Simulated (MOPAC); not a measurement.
**PM7-HH run of CH6S2Si (SMILES CSS[SiH3])**

What is the vertical ionisation energy of CH6S2Si at PM7-HH? 

Program for the calculation: MOPAC 23.2.5.

3 further runs of the same task are left out: 3 set aside as unsound or not needed.

**1. The system as given**

CH6S2Si has 10 atoms, charge 0, and is taken as a singlet. As SMILES, `CSS[SiH3]`. The shape was relaxed beforehand at PM7-HH. This is one conformer, not always the lowest.

Bond lengths: C1–S2 1.818 Å, S2–S3 2.021 Å, S3–Si4 2.131 Å, C1–H5 1.113 Å, C1–H6 1.117 Å, C1–H7 1.111 Å, Si4–H8 1.461 Å, Si4–H9 1.461 Å, Si4–H10 1.462 Å. Some angles: C1–S2–S3 108.4°, S2–S3–Si4 109.3°, S2–C1–H5 111.5°, S2–C1–H6 105.8°, S2–C1–H7 111.5°, S3–Si4–H8 112.0°, S3–Si4–H9 112.2°, S3–Si4–H10 106.3°, H5–C1–H6 109.0°, H5–C1–H7 109.7°.

**2. The harmonic vibrations at PM7-HH**

Input file ch6s2si.mop:

```
PM7-HH THERMO(298,398,100) FORCE AUX(PRECISION=9) THREADS=1
CH6S2Si frequencies

C     -0.904689 +1     1.533601 +1    -1.102366 +1
S      0.410072 +1     1.586900 +1     0.151628 +1
S      1.582658 +1    -0.042685 +1    -0.082897 +1
Si     0.795658 +1    -1.648923 +1     1.075307 +1
H     -0.488251 +1     1.379662 +1    -2.122936 +1
H     -1.405635 +1     2.530649 +1    -1.060366 +1
H     -1.649206 +1     0.739929 +1    -0.878877 +1
H     -0.516195 +1    -2.076342 +1     0.596001 +1
H      0.681658 +1    -1.305536 +1     2.490904 +1
H      1.737310 +1    -2.757667 +1     0.931893 +1
```

The run is started by

```console
$ mopac ch6s2si.mop
```

ch6s2si.out:

```text
MOPAC v23.2.5
PM7-HH CALCULATION RESULTS
[...]
           Empirical Formula: C H6 S2 Si  =    10 atoms
      MOLECULAR POINT GROUP   :   C1
[...]
 DIPOLE           X         Y         Z       TOTAL
 POINT-CHG.    -1.038    -0.052    -2.044     2.293
 HYBRID        -0.751    -0.058     0.591     0.957
 SUM           -1.788    -0.110    -1.452     2.306
          GRADIENT NORM =   0.01995
[...]
          ZERO POINT ENERGY      38.459 KCAL/MOL
[...]
 FREQUENCY            67.44         C  1 -- H  5         +22.6% (707.4%)     98.0%
[...]
 FREQUENCY            81.54         Si 4 -- H 10         +22.8% (438.7%)      2.3%
[...]
 FREQUENCY          2315.63         Si 4 -- H  8         +41.7% ( 63.5%)     98.8%
[...]
 FREQUENCY          2615.72         C  1 -- H  6         +62.5% ( 82.3%)     99.2%
[...]
 FREQUENCY          2624.44         C  1 -- H  7         +59.6% ( 80.3%)     99.0%
[...]
 FREQUENCY          2819.94         C  1 -- H  7         +35.5% ( 55.6%)     98.6%
[...]
   TEMP. (K)   PARTITION FUNCTION   H.O.F.    ENTHALPY  HEAT CAPACITY ENTROPY
                                   KCAL/MOL   CAL/MOLE    CAL/K/MOL  CAL/K/MOL
 298.00  VIB.     0.1399D+03                  2975.7911    18.1563    19.8045
         ROT.     0.1965D+06                   888.2803     2.9808    27.2013
         INT.     0.2749D+08                  3864.0714    21.1371    47.0059
         TRA.     0.1119D+28                  1480.4672     4.9680    40.0070
         TOT.                       -2.037    5344.5386    26.1051    87.0129
 298.00  VIB.     0.1399D+03                  2975.7911    18.1563    19.8045
         ROT.     0.1965D+06                   888.2803     2.9808    27.2013
[...]
           FORCE CONSTANT IN CARTESIAN COORDINATES (Millidynes/A)
    ATOM   CHEMICAL       X               Y               Z
   NUMBER   SYMBOL  FORCE CONSTANT  FORCE CONSTANT  FORCE CONSTANT
      1       C        4.594318        5.858862        5.692854
      2       S        3.455507        2.355749        0.401550
      3       S        0.644386        2.152381        2.326869
      4      Si        4.432480        4.324952        3.852251
      5       H        1.119964        1.809170        2.448133
      6       H        0.903410        3.667956        0.721240
      7       H        1.121790        0.956617        3.320703
      8       H        2.451402        0.265553        0.872620
      9       H        1.327275        1.179098        1.071900
     10       H        0.649387        2.632484        0.272486
[...]
 * JOB ENDED NORMALLY *
[...]
```

Wall time 0.24 s (1 thread of Intel Xeon 6975P-C (Granite Rapids), shared host).

**3. The doublet cation: the energy at PM7-HH**

Input file calc.mop:

```
DISP CHARGE=1 1SCF PM7-HH AUX(PRECISION=6) T=10M THREADS=1
energy of CH6S2Si

C     -0.904689 1     1.533601 1    -1.102366 1
S      0.410072 1     1.586900 1     0.151628 1
S      1.582658 1    -0.042685 1    -0.082897 1
Si     0.795658 1    -1.648923 1     1.075307 1
H     -0.488251 1     1.379662 1    -2.122936 1
H     -1.405635 1     2.530649 1    -1.060366 1
H     -1.649206 1     0.739929 1    -0.878877 1
H     -0.516195 1    -2.076342 1     0.596001 1
H      0.681658 1    -1.305536 1     2.490904 1
H      1.737310 1    -2.757667 1     0.931893 1
```

The run is started by

```console
$ mopac calc.mop
```

calc.out:

```text
MOPAC v23.2.5
PM7-HH CALCULATION RESULTS
[...]
           Empirical Formula: C H6 S2 Si  =    10 atoms
      MOLECULAR POINT GROUP   :   C1
[...]
     SCF FIELD WAS ACHIEVED
[...]
                              SUM =        193.07176 KCAL/MOL = FINAL HEAT OF FORMATION
          TOTAL ENERGY            =       -650.68459 EV
          ELECTRONIC ENERGY       =      -2049.51113 EV
          CORE-CORE REPULSION     =       1398.82655 EV
          COSMO AREA              =        145.37 SQUARE ANGSTROMS
          COSMO VOLUME            =        141.97 CUBIC ANGSTROMS
          IONIZATION POTENTIAL    =         14.530078 EV
          ALPHA SOMO LUMO (EV)    =        -14.605 -6.821
          BETA  SOMO LUMO (EV)    =        -14.530 -8.079
          NO. OF ALPHA ELECTRONS  =         13
          NO. OF BETA  ELECTRONS  =         12
          MOLECULAR WEIGHT        =        110.2639         POINT GROUP:  C1
[...]
                             CARTESIAN COORDINATES
   1    C       -0.904689000     1.533601000    -1.102366000
   2    S        0.410072000     1.586900000     0.151628000
   3    S        1.582658000    -0.042685000    -0.082897000
   4   Si        0.795658000    -1.648923000     1.075307000
   5    H       -0.488251000     1.379662000    -2.122936000
   6    H       -1.405635000     2.530649000    -1.060366000
   7    H       -1.649206000     0.739929000    -0.878877000
   8    H       -0.516195000    -2.076342000     0.596001000
   9    H        0.681658000    -1.305536000     2.490904000
  10    H        1.737310000    -2.757667000     0.931893000
           Empirical Formula: C H6 S2 Si  =    10 atoms
[...]
              NET ATOMIC CHARGES AND DIPOLE CONTRIBUTIONS
  ATOM NO.   TYPE          CHARGE      No. of ELECS.   s-Pop       p-Pop       d-Pop
    1          C          -0.602001        4.6020     1.10113     3.50087
    2          S           0.756005        5.2440     1.88306     3.17806     0.18287
    3          S          -0.184573        6.1846     1.88328     4.16728     0.13401
    4         Si           0.127441        3.8726     0.92958     2.82675     0.11623
    5          H           0.224449        0.7756     0.77555
    6          H           0.223889        0.7761     0.77611
    7          H           0.213012        0.7870     0.78699
    8          H           0.067266        0.9327     0.93273
    9          H           0.075060        0.9249     0.92494
   10          H           0.099452        0.9005     0.90055
 DIPOLE           X         Y         Z       TOTAL
 POINT-CHG.    -2.839     1.987     0.845     3.566
 HYBRID         0.439    -0.082    -1.210     1.290
 SUM           -2.399     1.905    -0.365     3.086
[...]
                    (S**2)  =    0.779651
[...]
 * JOB ENDED NORMALLY *
[...]
```

Run time: 0.04 s. Hardware: 1 thread of Intel Xeon 6975P-C (Granite Rapids), shared host.

**4. Outcome**

Level: PM7-HH.

```
                                          quantity           value
                  run 2, PM7-HH: heat of formation   -2.0 kcal/mol
         run 2, PM7-HH: lowest harmonic wavenumber         67 cm⁻¹
        run 2, PM7-HH: highest harmonic wavenumber       2820 cm⁻¹
                  run 2, PM7-HH: zero-point energy    160.9 kJ/mol
                      doublet cation: total energy    -23.91222 Eh
        doublet cation: HOMO energy (over α and β)       -14.53 eV
        doublet cation: LUMO energy (over α and β)        -8.08 eV
                 doublet cation: dispersion energy    -1.59 kJ/mol
                 doublet cation: heat of formation  193.1 kcal/mol
                              doublet cation: ⟨S²⟩           0.780
vertical ionisation energy (to the doublet cation)        8.461 eV
```

What this shows: The vertical ionisation energy comes to 8.46 eV (195 kcal/mol). All 24 modes (run 2, PM7-HH) are real, so the shape is a minimum at this level.
